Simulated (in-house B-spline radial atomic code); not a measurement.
**Mc²⁺: ionisation energy by several methods**

An exercise on one series of results from a longer session: the logs are not shown, and one member is left open.

Program: in-house B-spline radial atomic code version 1. Level of theory: non-relativistic, several functionals, spin-polarised; spherical all-electron atom at the radial basis limit. These are calculated values, not measurements, unless marked.

## The system

* element: moscovium (Z = 115)
* charge: +2
* electrons: 113
* configuration: [Rn] 5f14 6d10 7s2 7p1
* nucleus: point

The outer shells:

[Rn] 5f14 6d10 7s2 7p1
```
[Rn] core
5f [↑↓][↑↓][↑↓][↑↓][↑↓][↑↓][↑↓]
6d [↑↓][↑↓][↑↓][↑↓][↑↓]
7s [↑↓]
7p [↑ ][  ][  ]
```

Where spins are not typed, each open shell is filled with up spins first.

The configuration is taken from the isoelectronic series, and need not be the lowest at this charge.

The first run:

Settings, as recorded:

```ini
Z = 115
electrons = 113.0
configuration = [Rn] 5f14 6d10 7s2 7p1
hamiltonian = nr
method = pw91,pw91
spin_polarised = True
```

Steps of the session up to this table: PW91, a GGA; TPSS, a meta-GGA; M06-L, a meta-GGA; BP86, a GGA; PBE, a GGA; LDA (VWN5).

One of the session's tables, all rows but one given; the rest of the session is left out.

| method | ΔSCF (eV) |
| --- | --- |
| LDA (VWN5) | 21.824 |
| PW91 | ? |
| BP86 | 21.685 |
| PBE | 21.494 |
| TPSS | 21.331 |
| M06-L | 21.091 |

Q: Estimate the row for PW91 from the others.

The run gave: ΔSCF (eV): 21.578. In the column «ΔSCF (eV)» it lies between PBE (21.494) and BP86 (21.685).

Relativistic terms that a run leaves out are large in so heavy an atom. For the semilocal functionals minus the highest level recovers only 84 % of their own ΔSCF value, a mark of self-interaction.

Members of this set that are not shown: 12 used exact exchange with fractional occupations of an open shell, which is unsound here.

Caveats from the session: Meta-GGA runs start from a PBE run whose iterations are not counted.

Timing: 6 timed runs behind this took 0.35 to 0.64 s of wall time each (median 0.42 s), on one thread (processor not recorded).
